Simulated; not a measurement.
# Sn3GeO8: the cell at several levels of theory

How does the equilibrium cell of Sn3GeO8 in the rutile host structure depend on the functional? It is relaxed with PBE, r2SCAN and PBEsol. This is a trial cell built on a prototype, not taken from a measured structure, and it needn't be the compound's ground state.

The runs shown are made with an electronic-structure code. PAW datasets, plane waves, zero pressure. Spin-unpolarised throughout. Whether this structure exists isn't addressed.

### 1 The structure to begin with

The symmetry is Cmmm (No. 65, orthorhombic); a = 6.651 Å, b = 6.651 Å, c = 6.332 Å in the conventional setting, 11.67 Å³ an atom. Near Sn stand 6 O at 2.04 Å; near O stand 3 Sn at 2.04 Å; near O stand 2 Sn at 2.04 Å and 1 Ge at 2.04 Å; near Ge stand 6 O at 2.04 Å.

Structure file:

Space group Cmmm (No. 65). a = 6.651 Å, b = 6.651 Å, c = 6.332 Å, α = 90.00°, β = 90.00°, γ = 90.00°
```json
{"atom": "Sn", "site": "2b", "symmetry": "mmm", "x": "0.0000", "y": "0.5000", "z": "0.0000"}
{"atom": "Sn", "site": "4k", "symmetry": "mm2", "x": "0.0000", "y": "0.0000", "z": "0.7500"}
{"atom": "O", "site": "4i", "symmetry": "m2m", "x": "0.0000", "y": "0.1940", "z": "0.0000"}
{"atom": "O", "site": "8o", "symmetry": ".m.", "x": "0.1940", "y": "0.5000", "z": "0.7500"}
{"atom": "Ge", "site": "2c", "symmetry": "mmm", "x": "0.0000", "y": "0.5000", "z": "0.5000"}
{"atom": "O", "site": "4j", "symmetry": "m2m", "x": "0.0000", "y": "0.1940", "z": "0.5000"}
```

### 2 Relaxation with PBE

File input.yaml:

```yaml
crystal:
  lattice:
    - [3.32558824, -3.32558824, 0.0]
    - [3.32558824, 3.32558824, 0.0]
    - [0.0, 0.0, 6.33189614]
  atoms:
    - { symbol: Sn, position: [0.5, 0.5, 0.0] }
    - { symbol: Sn, position: [0.0, 0.0, 0.75] }
    - { symbol: O, position: [0.1940277, 0.1940277, 0.0] }
    - { symbol: O, position: [0.8059723, 0.8059723, 0.0] }
    - { symbol: O, position: [0.6940277, 0.3059723, 0.75] }
    - { symbol: O, position: [0.3059723, 0.6940277, 0.75] }
    - { symbol: Ge, position: [0.5, 0.5, 0.5] }
    - { symbol: Sn, position: [0.0, 0.0, 0.25] }
    - { symbol: O, position: [0.1940277, 0.1940277, 0.5] }
    - { symbol: O, position: [0.8059723, 0.8059723, 0.5] }
    - { symbol: O, position: [0.6940277, 0.3059723, 0.25] }
    - { symbol: O, position: [0.3059723, 0.6940277, 0.25] }
kpoints:
  mp_grid: { grid: [6, 6, 4] }
hamiltonian:
  xc: pbe
scf:
  occupations: { method: fermi_dirac, width: 0.02 }
relax:
  f_tol: 0.005
  cell: {}
```

Standard output:

```text
Engine: dft, x86_64-unknown-linux-gnu
Pseudopotentials: kind: paw
Pseudopotential: Sn, paw, valence charge 14, recommended cutoff 420 eV (normal), Sn.paw
Pseudopotential: O, paw, valence charge 6, recommended cutoff 420 eV (normal), O.paw
Pseudopotential: Ge, paw, valence charge 14, recommended cutoff 420 eV (normal), Ge.paw
Functional definition: PBE
  parameter kappa = 0.804
  parameter beta = 0.06672455060314922
  exchange = pbe_x(kappa = kappa, mu = beta*pi^2/3)
  correlation = pbe_c(beta = beta)
Crystal: 12 atoms, lattice volume = 140.056 Å³
Basis set: ecut = 420 eV, 2757 PW (Γ), exchange–correlation on 64×64×90 points (8 copies of the dense FFT grid, shifted against one another)
Bands: 64, of which v1, the nominal top of the filled ones, is band 52 counted from 1 (51 counted from 0)
Symmetry: 8 space group operations
Space group: Cmmm (ITA 65), of the structure as read, at distance tolerance 5.2e-5 Å
k-points: 39 of 144
Non-local potential: Sn, projectors of the file, l = 0: 2, l = 1: 2, l = 2: 2, l = 3: 2
Non-local potential: O, projectors of the file, l = 0: 2, l = 1: 2, l = 2: 1
Non-local potential: Ge, projectors of the file, l = 0: 2, l = 1: 2, l = 2: 3, l = 3: 1
PAW form: soft (Blöchl's): semilocal exchange-correlation on the pseudo side does not see the compensation charge
PAW one-centre angular grid: Sn, 590 points (default); XC on 64 Gauss nodes
PAW one-centre angular grid: O, 110 points (default); XC on 64 Gauss nodes
PAW one-centre angular grid: Ge, 590 points (default); XC on 64 Gauss nodes
Initial density: superposition of atomic densities (neutral atoms: chi_scale 0, normalization atom), corrected by the library's trained network
Initial wavefunctions: pseudopotential atomic-orbital guess
Functional: x = pbe(κ = 0.804, μ = 0.2195149727645171), c = pbe(β = 0.06672455060314922)
SCF iter   1: F=—  HF=-26905.641262 eV  |F-HF|=—  |Δ(HF+E_count)|=         —  Δρ=1.64e-3  dr2=2.01e-3  ethr=1.77e-3  ⟨swp⟩=6.2  Hψ=10545  notcnv=0  defer=32
preconditioner: auto → Resta (q_TF=auto, 2.596 Å⁻¹)  ε∞=3.6  [insulator: Δε(μ)=0.705 eV  Ē_g=19.945 eV  σ=0.020 eV  W_gap=1.00  n_scr=36 (ndim 8)  ℏωp=32.0 eV  f_vac=0.027  D(μ)=0.00/eV (n_scr^D=0)  ε∞_Penn≈3.6]
SCF iter   2: F=—  HF=-26905.642508 eV  |F-HF|=—  |Δ(HF+E_count)|=   1.25e-3  Δρ=8.86e-4  dr2=5.59e-4  ethr=1.93e-6  ⟨swp⟩=2.2  Hψ=5112  notcnv=0  defer=262
SCF iter   3: F=—  HF=-26905.643183 eV  |F-HF|=—  |Δ(HF+E_count)|=   6.76e-4  Δρ=3.99e-4  dr2=1.56e-4  ethr=5.38e-7  ⟨swp⟩=2.0  Hψ=4235  notcnv=0  defer=262
SCF iter   4: F=—  HF=-26905.643033 eV  |F-HF|=—  |Δ(HF+E_count)|=   1.51e-4  Δρ=8.88e-5  dr2=1.11e-5  ethr=1.50e-7  ⟨swp⟩=2.0  Hψ=3232  notcnv=0  defer=262
SCF iter   5: F=—  HF=-26905.643505 eV  |F-HF|=—  |Δ(HF+E_count)|=   4.72e-4  Δρ=6.90e-5  dr2=5.71e-6  ethr=1.07e-8  ⟨swp⟩=2.0  Hψ=4251  notcnv=0  defer=262
SCF iter   6: F=—  HF=-26905.643505 eV  |F-HF|=—  |Δ(HF+E_count)|=   5.79e-7  Δρ=2.48e-5  dr2=6.28e-7  ethr=5.49e-9  ⟨swp⟩=2.0  Hψ=3376  notcnv=0  defer=262
SCF iter   7: F=-26905.643505 eV  HF=-26905.643505 eV  |F-HF|=2.80e-8  |Δ(HF+E_count)|=   2.54e-7  Δρ=5.92e-6  dr2=4.37e-8  ethr=9.62e-11  ⟨swp⟩=3.6  Hψ=9119  notcnv=0
SCF 1 converged in 7 iterations: F = -26905.643505 eV  dr2 = 4.37e-8
relax step   1: F+E_penalty+E_count = -26905.64350481 eV  Δ(F+E_penalty+E_count) = +0.000e0 eV  max|allowed force component| = 2.168e0 eV/Å  Δτ_max = 0.0000 Å  P = +4.979 GPa  Ω = 140.056 Å³  (7 SCF iters, dr2 threshold 1.00e-7 eV, accepted)
Crystal: 12 atoms, lattice volume = 143.173 Å³
Basis set: ecut = 420 eV, 2781 PW (Γ), exchange–correlation on 64×64×90 points (8 copies of the dense FFT grid, shifted against one another)
Initial density: handed on by an earlier stage of this run
Initial wavefunctions: those handed on with the density
iter 1 solved again at ethr=1.21e-4 eV; its pass at ethr=3.10e-3 eV (dr2=1.26e-1 eV) is discarded
SCF iter   1: F=—  HF=-26906.244520 eV  |F-HF|=—  |Δ(HF+E_count)|=         —  Δρ=1.34e-2  dr2=1.27e-1  ethr=1.21e-4  ⟨swp⟩=3.1  Hψ=12778  notcnv=0
preconditioner: auto → Resta (q_TF=auto, 2.587 Å⁻¹)  ε∞=3.6  [insulator: Δε(μ)=0.545 eV  Ē_g=19.786 eV  σ=0.020 eV  W_gap=1.00  n_scr=36 (ndim 8)  ℏωp=31.6 eV  f_vac=0.038  D(μ)=0.00/eV (n_scr^D=0)  ε∞_Penn≈3.6]
SCF iter   2: F=—  HF=-26906.220951 eV  |F-HF|=—  |Δ(HF+E_count)|=   2.36e-2  Δρ=6.18e-3  dr2=1.96e-2  ethr=1.21e-4  ⟨swp⟩=3.8  Hψ=5905  notcnv=0  defer=2
SCF iter   3: F=—  HF=-26906.220011 eV  |F-HF|=—  |Δ(HF+E_count)|=   9.40e-4  Δρ=2.43e-3  dr2=4.45e-3  ethr=1.88e-5  ⟨swp⟩=2.6  Hψ=3844  notcnv=0  defer=66
SCF iter   4: F=—  HF=-26906.219567 eV  |F-HF|=—  |Δ(HF+E_count)|=   4.44e-4  Δρ=5.90e-4  dr2=3.68e-4  ethr=4.28e-6  ⟨swp⟩=2.1  Hψ=3664  notcnv=0  defer=66
SCF iter   5: F=—  HF=-26906.219921 eV  |F-HF|=—  |Δ(HF+E_count)|=   3.54e-4  Δρ=2.32e-4  dr2=6.03e-5  ethr=3.54e-7  ⟨swp⟩=2.1  Hψ=3573  notcnv=0  defer=66
SCF iter   6: F=—  HF=-26906.219922 eV  |F-HF|=—  |Δ(HF+E_count)|=   9.95e-7  Δρ=7.52e-5  dr2=6.16e-6  ethr=5.80e-8  ⟨swp⟩=2.0  Hψ=4232  notcnv=0  defer=66
SCF iter   7: F=—  HF=-26906.219925 eV  |F-HF|=—  |Δ(HF+E_count)|=   3.31e-6  Δρ=3.97e-5  dr2=1.82e-6  ethr=1.15e-9  ⟨swp⟩=5.0  Hψ=9135  notcnv=0
SCF iter   8: F=-26906.219926 eV  HF=-26906.219926 eV  |F-HF|=1.75e-8  |Δ(HF+E_count)|=   3.41e-7  Δρ=1.46e-5  dr2=2.80e-7  ethr=1.15e-9  ⟨swp⟩=5.0  Hψ=7843  notcnv=0
SCF 2 converged in 8 iterations: F = -26906.219926 eV  dr2 = 2.80e-7
relax step   2: F+E_penalty+E_count = -26906.21992570 eV  Δ(F+E_penalty+E_count) = -5.764e-1 eV  max|allowed force component| = 6.034e-1 eV/Å  Δτ_max = 0.0786 Å  P = -1.583 GPa  Ω = 143.173 Å³  energy of the carried Pulay correction = -1.583e-2 eV  (8 SCF iters, dr2 threshold 1.20e-6 eV, accepted)
Crystal: 12 atoms, lattice volume = 141.561 Å³
Basis set: ecut = 420 eV, 2773 PW (Γ), exchange–correlation on 64×64×90 points (8 copies of the dense FFT grid, shifted against one another)
iter 1 solved again at ethr=3.38e-5 eV; its pass at ethr=3.10e-3 eV (dr2=3.51e-2 eV) is discarded
SCF iter   1: F=—  HF=-26906.296415 eV  |F-HF|=—  |Δ(HF+E_count)|=         —  Δρ=6.58e-3  dr2=3.64e-2  ethr=3.38e-5  ⟨swp⟩=3.5  Hψ=12109  notcnv=0
preconditioner: auto → Resta (q_TF=auto, 2.592 Å⁻¹)  ε∞=3.6  [insulator: Δε(μ)=0.657 eV  Ē_g=19.911 eV  σ=0.020 eV  W_gap=1.00  n_scr=36 (ndim 8)  ℏωp=31.8 eV  f_vac=0.028  D(μ)=0.00/eV (n_scr^D=0)  ε∞_Penn≈3.6]
SCF iter   2: F=—  HF=-26906.290806 eV  |F-HF|=—  |Δ(HF+E_count)|=   5.61e-3  Δρ=3.11e-3  dr2=5.11e-3  ethr=3.38e-5  ⟨swp⟩=3.1  Hψ=3864  notcnv=0
SCF iter   3: F=—  HF=-26906.290487 eV  |F-HF|=—  |Δ(HF+E_count)|=   3.19e-4  Δρ=1.25e-3  dr2=1.21e-3  ethr=4.91e-6  ⟨swp⟩=2.0  Hψ=3842  notcnv=0
SCF iter   4: F=—  HF=-26906.290299 eV  |F-HF|=—  |Δ(HF+E_count)|=   1.88e-4  Δρ=3.11e-4  dr2=8.67e-5  ethr=1.16e-6  ⟨swp⟩=2.0  Hψ=3215  notcnv=0
SCF iter   5: F=—  HF=-26906.290563 eV  |F-HF|=—  |Δ(HF+E_count)|=   2.65e-4  Δρ=1.10e-4  dr2=1.39e-5  ethr=8.33e-8  ⟨swp⟩=2.0  Hψ=3349  notcnv=0
SCF iter   6: F=—  HF=-26906.290566 eV  |F-HF|=—  |Δ(HF+E_count)|=   2.59e-6  Δρ=4.23e-5  dr2=2.20e-6  ethr=1.34e-8  ⟨swp⟩=2.0  Hψ=3430  notcnv=0
SCF iter   7: F=-26906.290566 eV  HF=-26906.290566 eV  |F-HF|=1.26e-8  |Δ(HF+E_count)|=   2.10e-7  Δρ=2.10e-5  dr2=4.72e-7  ethr=1.15e-9  ⟨swp⟩=5.0  Hψ=8181  notcnv=0
SCF 3 converged in 7 iterations: F = -26906.290566 eV  dr2 = 4.72e-7
relax step   3: F+E_penalty+E_count = -26906.29056612 eV  Δ(F+E_penalty+E_count) = -7.064e-2 eV  max|allowed force component| = 2.577e-1 eV/Å  Δτ_max = 0.0478 Å  P = +0.367 GPa  Ω = 141.561 Å³  energy of the carried Pulay correction = -7.685e-3 eV  (7 SCF iters, dr2 threshold 1.20e-6 eV, accepted)
[... 9 lines left out ...]
relax step   4: F+E_penalty+E_count = -26906.29634229 eV  Δ(F+E_penalty+E_count) = -5.776e-3 eV  max|allowed force component| = 7.441e-2 eV/Å  Δτ_max = 0.0105 Å  P = +0.045 GPa  Ω = 141.863 Å³  energy of the carried Pulay correction = -9.220e-3 eV  (5 SCF iters, dr2 threshold 1.20e-6 eV, accepted)
[... 8 lines left out ...]
relax step   5: F+E_penalty+E_count = -26906.29676629 eV  Δ(F+E_penalty+E_count) = -4.240e-4 eV  max|allowed force component| = 2.000e-2 eV/Å  Δτ_max = 0.0031 Å  P = +0.026 GPa  Ω = 141.903 Å³  energy of the carried Pulay correction = -9.424e-3 eV  (4 SCF iters, dr2 threshold 3.46e-7 eV, accepted)
[... 9 lines left out ...]
relax step   6: F+E_penalty+E_count = -26906.29662047 eV  Δ(F+E_penalty+E_count) = +1.458e-4 eV  max|allowed force component| = 6.620e-4 eV/Å  Δτ_max = 0.0011 Å  P = +0.008 GPa  Ω = 141.944 Å³  energy of the carried Pulay correction = -9.632e-3 eV  (5 SCF iters, dr2 threshold 2.50e-8 eV, accepted)
[... 11 lines left out ...]
relax step   7: F+E_penalty+E_count = -26906.30817350 eV  Δ(F+E_penalty+E_count) = -1.155e-2 eV  max|allowed force component| = 1.380e-3 eV/Å  Δτ_max = 0.0000 Å  P = +0.137 GPa  Ω = 141.944 Å³  stress off target by 2.47e-1 GPa  SCF on the basis re-selected at this cell (its energy is not comparable with the rows above)  (7 SCF iters)
[... 9 lines left out ...]
relax step   8: F+E_penalty+E_count = -26906.30760056 eV  Δ(F+E_penalty+E_count) = +5.729e-4 eV  max|allowed force component| = 8.042e-4 eV/Å  Δτ_max = 0.0003 Å  P = +0.007 GPa  Ω = 142.073 Å³  energy of the carried Pulay correction = -6.937e-4 eV  (4 SCF iters, dr2 threshold 1.53e-7 eV, accepted)
iter 1 solved again at ethr=6.17e-8 eV; its pass at ethr=3.10e-3 eV (dr2=6.41e-5 eV) is discarded
SCF iter   1: F=—  HF=-26906.307701 eV  |F-HF|=—  |Δ(HF+E_count)|=         —  Δρ=8.18e-5  dr2=2.89e-7  ethr=6.17e-8  ⟨swp⟩=3.5  Hψ=17568  notcnv=0
preconditioner: auto → Resta (q_TF=auto, 2.590 Å⁻¹)  ε∞=3.6  [insulator: Δε(μ)=0.629 eV  Ē_g=19.884 eV  σ=0.020 eV  W_gap=1.00  n_scr=36 (ndim 8)  ℏωp=31.8 eV  f_vac=0.033  D(μ)=0.00/eV (n_scr^D=0)  ε∞_Penn≈3.6]
SCF iter   2: F=—  HF=-26906.308178 eV  |F-HF|=—  |Δ(HF+E_count)|=   4.78e-4  Δρ=4.14e-5  dr2=8.25e-8  ethr=2.78e-10  ⟨swp⟩=2.9  Hψ=4692  notcnv=0
SCF iter   3: F=—  HF=-26906.308206 eV  |F-HF|=—  |Δ(HF+E_count)|=   2.81e-5  Δρ=1.41e-5  dr2=2.33e-8  ethr=7.93e-11  ⟨swp⟩=2.0  Hψ=3307  notcnv=0
SCF iter   4: F=—  HF=-26906.308210 eV  |F-HF|=—  |Δ(HF+E_count)|=   3.45e-6  Δρ=9.30e-7  dr2=9.06e-10  ethr=2.24e-11  ⟨swp⟩=2.0  Hψ=3322  notcnv=0
SCF iter   5: F=—  HF=-26906.308210 eV  |F-HF|=—  |Δ(HF+E_count)|=   1.06e-9  Δρ=6.61e-7  dr2=2.68e-10  ethr=1.00e-12  ⟨swp⟩=2.0  Hψ=4474  notcnv=0
SCF iter   6: F=-26906.308210 eV  HF=-26906.308210 eV  |F-HF|=9.82e-11  |Δ(HF+E_count)|=   5.27e-9  Δρ=1.64e-7  dr2=3.33e-11  ethr=1.00e-12  ⟨swp⟩=5.7  Hψ=8688  notcnv=0
SCF 9 converged in 6 iterations: F = -26906.308210 eV  dr2 = 3.33e-11
relax step   9: F+E_penalty+E_count = -26906.30820990 eV  Δ(F+E_penalty+E_count) = -6.093e-4 eV  max|allowed force component| = 8.269e-4 eV/Å  Δτ_max = 0.0000 Å  P = +0.010 GPa  Ω = 142.073 Å³  stress off target by 1.82e-2 GPa  SCF on the basis re-selected at this cell (its energy is not comparable with the rows above)  (6 SCF iters)
basis re-selected at this cell: Δ(F+E_penalty+E_count) = -6.093e-4 eV, ΔP = +0.003 GPa vs the last step (what re-selecting the basis moved, of the pressure what is left beyond the Pulay correction that the steps carried, after the strain that the cell walked since its last selection, with what the two solves' SCF thresholds leave and, on support functions, any second-order correction that the steps lacked; it is no measure of the basis error at this ecutwfc). This SCF's stress stands 1.82e-2 GPa from its target on what of the cell is left free (relax.cell.stress_tol is 5.00e-2 GPa) and its largest allowed force component is 8.27e-4 eV/Å (relax.f_tol is 5.00e-3 eV/Å): within both
SCF converged after 6 iterations
Free energy (F): -26906.308210 eV
Harris-Foulkes:  -26906.308210 eV  (|F-HF|=9.82e-11)
Internal energy: -26906.308210 eV  (E = F + TS)
E sigma→0 (E₀):  -26906.308210 eV
Fermi energy:    9.346505 eV
--- Per-component energies (eV) ---
  E_band       = -341.670791
  E_kinetic    = 2080.927103
  E_local      = -7311.438300  (includes V_loc(G=0)·N_el)
  E_nonlocal   = 722.012053
  E_hartree    = 3495.887975
  E_xc         = -1801.672876
  E_vxc        = -1094.230831  (∫ρ·V_xc dr)
  E_paw        = -15736.328127  (= ΣΔE_a)
  E_vpaw       = -1730.737324  (= ΣTr[D̂ρ^β])
  E_aug_tail   = 0.020240  (compensation charges beyond the density's cutoff)
  E_ewald      = -8355.716277
  E_smearing   = -0.000000  (= −TS)
  E_closure    = 0.000000  (closes the sum)
  Σ components = -26906.308210   (vs F -26906.308210, Δ=0.00e0)
--- Forces (eV/Å), atoms counted from 1 ---
  atom   1  Sn     0.00000000    -0.00000000     0.00000000
  atom   2  Sn     0.00000000     0.00000000     0.00082691
  atom   3  O     -0.00038657     0.00000000     0.00000000
  atom   4  O      0.00038657    -0.00000000     0.00000000
  atom   5  O      0.00000000    -0.00013654    -0.00001424
  atom   6  O     -0.00000000     0.00013654    -0.00001424
  atom   7  Ge    -0.00000000    -0.00000000     0.00000000
  atom   8  Sn    -0.00000000    -0.00000000    -0.00082691
  atom   9  O     -0.00025937    -0.00000000     0.00000000
  atom  10  O      0.00025937     0.00000000     0.00000000
  atom  11  O      0.00000000    -0.00013654     0.00001424
  atom  12  O      0.00000000     0.00013654     0.00001424
  max |Σ_I F_I| component: 1.46e-18 eV/Å
--- Stress (GPa, compression-positive) ---
        0.018183       0.000000       0.000000
        0.000000       0.015297       0.000000
        0.000000       0.000000      -0.002716
  P = ⅓ Tr σ = 0.0103 GPa (0.103 kbar)
--- Band table (eV; the first three rows and the last of 39) ---
  k-point 0: bands = ["-15.0456", "-15.0419", "-14.8904", "-14.8762", "-14.8691", "-12.1160", "-12.0714", "-11.6157", "-11.5392", "-11.5038", "-11.3084", "-11.2905", "-11.2705", "-11.2154", "-11.2095", "-11.1357", "-11.1251", "-11.1143", "-11.0997", "-11.0780", "-10.1169", "-8.4929", "-8.3519", "-8.2886", "-8.0618", "-7.0314", "-6.8433", "-6.8001", "0.2645", "1.3489", "1.7983", "4.3931", "4.4912", "4.6324", "4.9625", "4.9731", "5.0387", "5.1413", "5.7630", "6.0137", "6.3593", "6.7105", "6.9514", "7.1570", "7.4638", "7.5001", "7.5296", "7.5959", "7.8352", "8.2563", "8.3372", "9.0320", "9.6607", "14.2179", "14.6210", "14.7630", "14.8532", "15.5060", "18.0031", "18.8258", "19.3856", "19.4194", "19.4249", "19.5546"]
  k-point 1: bands = ["-15.0443", "-15.0404", "-14.8896", "-14.8762", "-14.8690", "-12.0761", "-11.9802", "-11.6303", "-11.6134", "-11.4352", "-11.4212", "-11.3023", "-11.2578", "-11.2149", "-11.1946", "-11.1408", "-11.1256", "-11.1238", "-11.1155", "-11.1144", "-10.0317", "-9.1422", "-8.0545", "-7.9164", "-7.7112", "-7.1819", "-7.0398", "-6.8865", "0.1495", "1.0825", "2.6480", "4.5435", "4.5844", "4.6660", "4.8640", "4.9936", "5.3343", "5.5164", "5.7741", "5.8694", "5.9265", "6.0752", "6.6109", "6.6913", "7.0169", "7.0596", "7.6910", "7.9137", "7.9409", "8.3052", "8.3479", "8.9192", "10.7051", "13.5658", "14.8260", "15.3434", "15.4046", "16.1373", "17.5978", "18.1743", "18.5625", "18.8968", "19.7199", "19.9799"]
  k-point 2: bands = ["-15.0431", "-15.0389", "-14.8889", "-14.8762", "-14.8690", "-12.0293", "-11.7508", "-11.7168", "-11.6653", "-11.6447", "-11.3546", "-11.2878", "-11.2227", "-11.2143", "-11.2121", "-11.1666", "-11.1443", "-11.1428", "-11.1261", "-11.1145", "-9.8279", "-9.5945", "-7.6294", "-7.5986", "-7.4739", "-7.4624", "-7.2341", "-7.1264", "0.0473", "1.0113", "4.0740", "4.0770", "4.3819", "4.7557", "4.8702", "5.0615", "5.3792", "5.6208", "5.9722", "5.9962", "6.0354", "6.1080", "6.1299", "6.1867", "6.2045", "6.2842", "7.8234", "8.0924", "8.2628", "8.3205", "8.3406", "8.7127", "12.1900", "12.3900", "15.1440", "15.5982", "16.3873", "17.3072", "17.5175", "17.5513", "17.6098", "17.7855", "20.0990", "20.1901"]
  k-point 38: bands = ["-15.0451", "-15.0398", "-14.8891", "-14.8751", "-14.8692", "-11.8682", "-11.7623", "-11.7612", "-11.7271", "-11.7251", "-11.6533", "-11.2659", "-11.2307", "-11.2003", "-11.1991", "-11.1687", "-11.1458", "-11.1445", "-11.1193", "-11.1162", "-8.6154", "-8.4342", "-8.3305", "-8.1816", "-7.7330", "-7.6948", "-7.5769", "-7.5659", "1.3420", "1.7877", "1.9391", "2.2849", "4.8684", "4.9064", "5.0138", "5.0725", "5.1682", "5.6509", "5.7615", "5.7960", "6.0095", "6.1307", "6.1347", "6.5566", "7.7585", "7.8330", "7.9146", "8.0531", "8.2134", "8.2292", "8.2421", "8.2874", "13.3312", "13.4400", "13.6206", "13.7965", "17.0599", "17.2772", "17.8788", "18.1129", "18.9721", "19.3694", "19.3755", "19.3882"]
--- Relaxed structure (7 steps of the walk, 7 accepted, 2 SCFs on fresh bases) ---
  F+E_penalty+E_count = -26906.30820990 eV   max|allowed force component| = 8.269e-4 eV/Å   (the final SCF, on the basis selected at the relaxed cell)
  cell:  # Å, volume = 142.0732 Å³
    - [3.3454395055561874, -3.360207665249794, 0.0]
    - [3.3454395055561874, 3.360207665249794, 0.0]
    - [0.0, 0.0, 6.319212793709281]
  atoms:
    - { symbol: Sn, position: [0.5, 0.5, 7.134528034161556e-22] }
    - { symbol: Sn, position: [-6.248681478169257e-20, 2.4451362305879733e-20, 0.7435009537973538] }
    - { symbol: O, position: [0.19235530019972544, 0.19235530019972544, 7.134528034161556e-22] }
    - { symbol: O, position: [0.8076446998002745, 0.8076446998002745, 7.134528034161556e-22] }
    - { symbol: O, position: [0.6872395764648428, 0.3127604235351572, 0.734029689064674] }
    - { symbol: O, position: [0.3127604235351572, 0.6872395764648428, 0.734029689064674] }
    - { symbol: Ge, position: [0.5, 0.5, 0.5] }
    - { symbol: Sn, position: [-6.248681478169269e-20, 2.4451362305879618e-20, 0.2564990462026462] }
    - { symbol: O, position: [0.2072574206247341, 0.2072574206247341, 0.5] }
    - { symbol: O, position: [0.7927425793752659, 0.7927425793752659, 0.5] }
    - { symbol: O, position: [0.6872395764648428, 0.3127604235351572, 0.2659703109353259] }
    - { symbol: O, position: [0.3127604235351572, 0.6872395764648428, 0.2659703109353259] }
```

It took 48 s on 1 × NVIDIA H100 80GB HBM3 with 2 threads of AMD EPYC 7R13 (Zen 3), shared host; peak host memory 1.2 GiB.

Step by step:

```tsv
step	energy change (meV/atom)	largest force (eV/Å)	pressure (GPa)	volume (Å³/atom)
1	0.0	2.1682	4.98	11.671
2	-48.0	0.6034	-1.58	11.931
3	-53.9	0.2577	0.37	11.797
4	-54.4	0.0744	0.04	11.822
5	-54.4	0.0200	0.03	11.825
6	-54.4	0.0007	0.01	11.829
7	-55.4	0.0014	0.14	11.829
8	-55.3	0.0008	0.01	11.839
9	-55.4	0.0008	0.01	11.839
```

Steps 7, 9 solve the same cell on a plane-wave basis chosen anew, so the energy can jump there without a move.

The table lists every geometry solved, with passes on a fresh basis, whose energies don't compare exactly with the rows above.

|  | before | after | change |
| --- | --- | --- | --- |
| a (Å) | 6.651 | 6.691 | +0.60 % |
| b (Å) | 6.651 | 6.720 | +1.04 % |
| c (Å) | 6.332 | 6.319 | -0.20 % |
| volume (Å³/atom) | 11.671 | 11.839 | +1.44 % |
| shortest distance (Å) | 2.035 | 1.942 | -4.58 % |
| space group | Cmmm | Cmmm | same |

(Part 1 of 3 ends here.)
